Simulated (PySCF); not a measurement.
**C2H3Ga: NMR shifts at several levels of theory**

How much do the NMR shifts of C2H3Ga (`C#[C][GaH2]`) depend on the level of theory, and what does each level cost?

Computed with PySCF 2.14.0, with density-fitted response routines of our own, on a single molecule in the gas phase. Atoms are numbered from 0 throughout.

1 further run of the same task is left out (for a known fault of the program).

### 1 The starting structure

6 atoms, charge 0, multiplicity 1; geometry from: GFN2-xTB. The atoms were then displaced at random by about 0.01 Å, so the start is not that level's minimum.

Bonds of the start (Å): C0–C1 1.19, C1–Ga2 1.94, C0–H3 1.04, Ga2–H4 1.57, Ga2–H5 1.57.

### 2 Relaxing the molecule at PBE0-D3(BJ)/def2-SVP

Job settings and geometry (Å):

```
{"job": {"xc": "PBE0", "basis": "def2-SVP", "d3": "d3bj", "grid": 1, "shake": 0.01, "kind": "geom"}, "charge": 0, "multiplicity": 1}
C     -1.689120     0.178110     0.849660
C     -0.606800     0.068760     0.376450
Ga     1.169420    -0.142690    -0.383350
H     -2.644080     0.319190     1.249010
H      1.771250     0.958580    -1.323210
H      2.023490    -1.411970    -0.040220
```

Launch:

```bash
$ OMP_NUM_THREADS=1 python probes_run.py task.json out
```

The driver reads the jobs from task.json and runs them one after another.

What it wrote:

```text
step   0  E = -2002.12206374  max force = 0.077164
step   1  E = -2002.12521916  max force = 0.008989
step   2  E = -2002.12515553  max force = 0.005987
step   3  E = -2002.12556713  max force = 0.004230
step   4  E = -2002.12567378  max force = 0.002090
step   5  E = -2002.12575493  max force = 0.001356
step   6  E = -2002.12580128  max force = 0.000706
step   7  E = -2002.12581475  max force = 0.000343
optimisation converged
```

Wall time 11 s (1 thread of Arm Neoverse V2, shared host); peak memory 0.31 GiB.

The steps of the relaxation: (the energy doesn't fall at every step)

| step | energy from step 0 (eV) | largest force component (eV/Å) |
| --- | --- | --- |
| 0 | 0.0000 | 3.9679 |
| 1 | -0.0859 | 0.4622 |
| 2 | -0.0841 | 0.3079 |
| 3 | -0.0953 | 0.2175 |
| 4 | -0.0982 | 0.1075 |
| 5 | -0.1004 | 0.0697 |
| 6 | -0.1017 | 0.0363 |
| 7 | -0.1021 | 0.0176 |

Distances of close pairs at the start and the end, largest changes first:

```
  bond  before (Å)  after (Å)  change (Å)
 C0–C1       1.186      1.221      +0.035
 C0–H3       1.045      1.076      +0.032
C1–Ga2       1.943      1.917      -0.027
Ga2–H4       1.568      1.563      -0.005
Ga2–H5       1.568      1.563      -0.005
```

The final coordinates are the input of the step that follows.

```
                         at the end point                value
  point group (found at 0.08 Å tolerance)                  C2v
rotational constants (GHz, main isotopes)  132.1, 3.628, 3.531
                        dipole moment (D)                 0.30
```

### 3 Shielding tensors: PBE0/pcSseg-2

Job settings and geometry (Å):

```
{"job": {"kind": "nmr", "xc": "PBE0", "basis": "pcSseg-2", "pop": false}, "charge": 0, "multiplicity": 1}
C     -1.579008     0.176957     1.039129
C     -0.524766     0.070971     0.432696
Ga     1.122216    -0.127927    -0.527501
H     -2.506164     0.263644     1.578956
H      1.547274     1.007382    -1.513432
H      1.964890    -1.420679    -0.281583
```

With the program's defaults for keys left out, this is: GIAO PBE0/pcSseg-2 NMR shielding, non-relativistic, gas phase.

What it wrote:

```text
coarse grid: 25192 points
cycle   1  E = -2002.3986661289  dE = -4.072e-01  |g| = 1.161e+00  |ddm| = 2.072e+00
cycle   2  E = -2002.3026378636  dE =  9.603e-02  |g| = 1.562e+00  |ddm| = 1.044e+00
cycle   3  E = -2002.4956920464  dE = -1.931e-01  |g| = 9.135e-02  |ddm| = 6.046e-01
cycle   4  E = -2002.4961184673  dE = -4.264e-04  |g| = 2.604e-02  |ddm| = 4.458e-02
cycle   5  E = -2002.4962634862  dE = -1.450e-04  |g| = 1.133e-02  |ddm| = 2.926e-02
cycle   6  E = -2002.4962916737  dE = -2.819e-05  |g| = 4.617e-03  |ddm| = 1.025e-02
cycle   7  E = -2002.4962971352  dE = -5.461e-06  |g| = 5.415e-04  |ddm| = 4.215e-03
final grid: 51824 points
cycle   8  E = -2002.4962967762  dE = -1.076e-08  |g| = 6.111e-04  |ddm| = 1.027e-03
cycle   9  E = -2002.4962967550  dE =  2.118e-08  |g| = 7.919e-04  |ddm| = 1.338e-03
cycle  10  E = -2002.4962968491  dE = -9.408e-08  |g| = 7.615e-05  |ddm| = 5.966e-04
cycle  11  E = -2002.4962968501  dE = -1.041e-09  |g| = 2.414e-05  |ddm| = 7.746e-05
cycle  12  E = -2002.4962968503  dE = -1.364e-10  |g| = 8.918e-06  |ddm| = 1.931e-05
converged SCF energy = -2002.4962968503

GIAO shielding tensors (ppm)
atom      isotropic    diamagn.    paramagn.     s11        s22        s33       span
  0 C       69.173     262.060    -192.887     -7.414     -5.194    220.127    227.542
  1 C       81.630     257.056    -175.426    -26.095    -16.644    287.628    313.723
  2 Ga    1262.730    2639.051   -1376.321   1036.740   1291.436   1460.014    423.274
  3 H       28.446      31.338      -2.891     24.068     24.490     36.780     12.712
  4 H       25.513      27.859      -2.346     20.281     21.175     35.084     14.803
  5 H       25.499      27.808      -2.310     20.282     21.162     35.051     14.769
```

Run time: 7.6 s. Hardware: 1 thread of Arm Neoverse V2, shared host; peak memory 0.83 GiB.

The references, computed at this level on geometries of the same kind, shield at (ppm): 1H TMS 31.25, 13C TMS 184.1, 71Ga GaH4- 1718. Their shielding less the atom's gives the shift. The references are single molecules in the gas phase. Shifts against hydride references such as AlH4− lie on their own scale. Atoms listed in one row are averaged.

```
 atoms                           environment  σ (ppm)  δ (ppm)
    C0                terminal alkyne carbon     69.2    115.0
    C1                         alkyne carbon     81.6    102.5
H4, H5          hydrogen on a Ga bonded to C    25.51     5.74
    H3  hydrogen on a terminal alkyne carbon    28.45     2.80
   Ga2                   Ga bonded to C, 2 H     1263      455
```

### 4 Shielding tensors: mPW1PW91/pcSseg-2

Settings changed since step 3:

```diff
@@ -1,2 +1,2 @@
-{"job": {"kind": "nmr", "xc": "PBE0", "basis": "pcSseg-2", "pop": false}, "charge": 0, "multiplicity": 1}
+{"job": {"kind": "nmr", "xc": "mPW1PW91", "basis": "pcSseg-2", "pop": false}, "charge": 0, "multiplicity": 1}
 C     -1.579008     0.176957     1.039129
```

Level: GIAO mPW1PW91/pcSseg-2 NMR shielding, non-relativistic, gas phase.

What it wrote:

```text
coarse grid: 25192 points
cycle   1  E = -2002.8916504265  dE = -4.052e-01  |g| = 1.145e+00  |ddm| = 2.061e+00
cycle   2  E = -2002.7974857799  dE =  9.416e-02  |g| = 1.543e+00  |ddm| = 1.059e+00
cycle   3  E = -2002.9874241470  dE = -1.899e-01  |g| = 9.177e-02  |ddm| = 6.079e-01
cycle   4  E = -2002.9878285337  dE = -4.044e-04  |g| = 2.819e-02  |ddm| = 4.849e-02
cycle   5  E = -2002.9880006909  dE = -1.722e-04  |g| = 1.215e-02  |ddm| = 3.105e-02
cycle   6  E = -2002.9880338407  dE = -3.315e-05  |g| = 4.491e-03  |ddm| = 1.097e-02
cycle   7  E = -2002.9880390412  dE = -5.200e-06  |g| = 5.370e-04  |ddm| = 4.153e-03
final grid: 51824 points
cycle   8  E = -2002.9880258362  dE = -1.599e-08  |g| = 5.995e-04  |ddm| = 1.414e-03
cycle   9  E = -2002.9880258180  dE =  1.819e-08  |g| = 7.775e-04  |ddm| = 1.270e-03
cycle  10  E = -2002.9880259047  dE = -8.667e-08  |g| = 6.556e-05  |ddm| = 5.655e-04
cycle  11  E = -2002.9880259055  dE = -7.867e-10  |g| = 1.561e-05  |ddm| = 7.331e-05
converged SCF energy = -2002.9880259055

GIAO shielding tensors (ppm)
atom      isotropic    diamagn.    paramagn.     s11        s22        s33       span
  0 C       68.961     262.427    -193.465     -7.989     -5.885    220.758    228.747
  1 C       81.320     256.021    -174.701    -26.522    -17.245    287.726    314.248
  2 Ga    1260.881    2639.750   -1378.870   1037.838   1289.746   1455.058    417.219
  3 H       28.513      31.252      -2.739     24.136     24.550     36.854     12.718
  4 H       25.579      27.982      -2.403     20.346     21.232     35.160     14.813
  5 H       25.565      27.927      -2.363     20.348     21.219     35.127     14.779
```

Run time: 7.2 s. Hardware: 1 thread of Arm Neoverse V2, shared host; peak memory 0.86 GiB.

This run: δ C0 114.6, C1 102.2, Ga2 450, H4 5.72, H3 2.78 ppm (means over like atoms).

### 5 NMR shieldings: WP04/pcSseg-2

Settings changed since step 4:

```diff
@@ -1,2 +1,2 @@
-{"job": {"kind": "nmr", "xc": "mPW1PW91", "basis": "pcSseg-2", "pop": false}, "charge": 0, "multiplicity": 1}
+{"job": {"kind": "nmr", "xc": "WP04", "basis": "pcSseg-2", "pop": false}, "charge": 0, "multiplicity": 1}
 C     -1.579008     0.176957     1.039129
```

Method: GIAO WP04/pcSseg-2 NMR shielding, non-relativistic, gas phase.

What it wrote:

```text
coarse grid: 25192 points
cycle   1  E = -2015.3922617679  dE = -4.055e-01  |g| = 6.356e-01  |ddm| = 2.169e+00
cycle   2  E = -2015.3010264353  dE =  9.124e-02  |g| = 8.294e-01  |ddm| = 1.255e+00
cycle   3  E = -2015.4686786116  dE = -1.677e-01  |g| = 1.405e-01  |ddm| = 7.535e-01
cycle   4  E = -2015.4702300221  dE = -1.551e-03  |g| = 8.362e-02  |ddm| = 1.058e-01
cycle   5  E = -2015.4714754898  dE = -1.245e-03  |g| = 3.896e-02  |ddm| = 7.175e-02
cycle   6  E = -2015.4718304743  dE = -3.550e-04  |g| = 5.967e-03  |ddm| = 2.607e-02
cycle   7  E = -2015.4718375896  dE = -7.115e-06  |g| = 1.436e-03  |ddm| = 6.627e-03
final grid: 51824 points
cycle   8  E = -2015.4718141685  dE =  1.638e-07  |g| = 2.347e-03  |ddm| = 2.915e-03
cycle   9  E = -2015.4718129885  dE =  1.180e-06  |g| = 4.130e-03  |ddm| = 2.654e-03
cycle  10  E = -2015.4718145609  dE = -1.572e-06  |g| = 7.696e-04  |ddm| = 1.828e-03
cycle  11  E = -2015.4718147091  dE = -1.482e-07  |g| = 1.031e-04  |ddm| = 5.308e-04
cycle  12  E = -2015.4718147122  dE = -3.106e-09  |g| = 1.974e-05  |ddm| = 1.071e-04
cycle  13  E = -2015.4718147123  dE = -9.504e-11  |g| = 1.088e-06  |ddm| = 1.869e-05
converged SCF energy = -2015.4718147123

GIAO shielding tensors (ppm)
atom      isotropic    diamagn.    paramagn.     s11        s22        s33       span
  0 C       67.428     264.714    -197.286    -13.750    -12.976    229.009    242.760
  1 C       75.671     262.205    -186.534    -33.299    -25.654    285.965    319.264
  2 Ga    1300.744    2643.959   -1343.215   1114.153   1349.685   1438.394    324.240
  3 H       29.192      30.998      -1.806     24.808     25.145     37.624     12.816
  4 H       26.671      28.493      -1.822     21.557     22.199     36.259     14.702
  5 H       26.658      28.449      -1.791     21.558     22.188     36.227     14.669
```

It took 8 s on 1 thread of Arm Neoverse V2, shared host; peak memory 0.83 GiB.

Key values: δ C0 104.7, C1 96.4, Ga2 366, H4 4.95, H3 2.42 ppm (means over like atoms).

### 6 Shielding tensors: B97-2/pcSseg-2

Settings changed since step 5:

```diff
@@ -1,2 +1,2 @@
-{"job": {"kind": "nmr", "xc": "WP04", "basis": "pcSseg-2", "pop": false}, "charge": 0, "multiplicity": 1}
+{"job": {"kind": "nmr", "xc": "B97-2", "basis": "pcSseg-2", "pop": false}, "charge": 0, "multiplicity": 1}
 C     -1.579008     0.176957     1.039129
```

With the program's defaults for keys left out, this is: GIAO B97-2/pcSseg-2 NMR shielding, non-relativistic, gas phase.

What it wrote:

```text
coarse grid: 25192 points
cycle   1  E = -2003.2364155477  dE = -4.167e-01  |g| = 1.005e+00  |ddm| = 2.062e+00
cycle   2  E = -2003.1529972283  dE =  8.342e-02  |g| = 1.354e+00  |ddm| = 1.022e+00
cycle   3  E = -2003.3175843876  dE = -1.646e-01  |g| = 1.036e-01  |ddm| = 6.018e-01
cycle   4  E = -2003.3181221283  dE = -5.377e-04  |g| = 3.313e-02  |ddm| = 5.445e-02
cycle   5  E = -2003.3183554279  dE = -2.333e-04  |g| = 1.517e-02  |ddm| = 3.478e-02
cycle   6  E = -2003.3184103696  dE = -5.494e-05  |g| = 4.219e-03  |ddm| = 1.261e-02
cycle   7  E = -2003.3184150831  dE = -4.714e-06  |g| = 6.636e-04  |ddm| = 4.236e-03
final grid: 51824 points
cycle   8  E = -2003.3183856697  dE = -8.956e-09  |g| = 8.647e-04  |ddm| = 1.430e-03
cycle   9  E = -2003.3183856182  dE =  5.152e-08  |g| = 1.185e-03  |ddm| = 1.658e-03
cycle  10  E = -2003.3183857961  dE = -1.780e-07  |g| = 8.984e-05  |ddm| = 7.582e-04
cycle  11  E = -2003.3183857978  dE = -1.727e-09  |g| = 2.044e-05  |ddm| = 1.034e-04
cycle  12  E = -2003.3183857979  dE = -5.775e-11  |g| = 1.021e-05  |ddm| = 1.616e-05
converged SCF energy = -2003.3183857979

GIAO shielding tensors (ppm)
atom      isotropic    diamagn.    paramagn.     s11        s22        s33       span
  0 C       72.687     262.408    -189.721     -3.248     -1.271    222.580    225.828
  1 C       84.097     256.875    -172.778    -21.603    -12.490    286.383    307.985
  2 Ga    1275.631    2640.306   -1364.674   1062.433   1305.479   1458.982    396.549
  3 H       28.586      31.478      -2.893     24.164     24.579     37.013     12.849
  4 H       25.718      28.056      -2.338     20.507     21.365     35.281     14.774
  5 H       25.703      28.003      -2.300     20.509     21.353     35.248     14.739
```

It took 7.5 s on 1 thread of Arm Neoverse V2, shared host; peak memory 0.79 GiB.

In short: δ C0 110.8, C1 99.4, Ga2 437, H4 5.65, H3 2.77 ppm (means over like atoms).

(Part 1 of 2 ends here.)
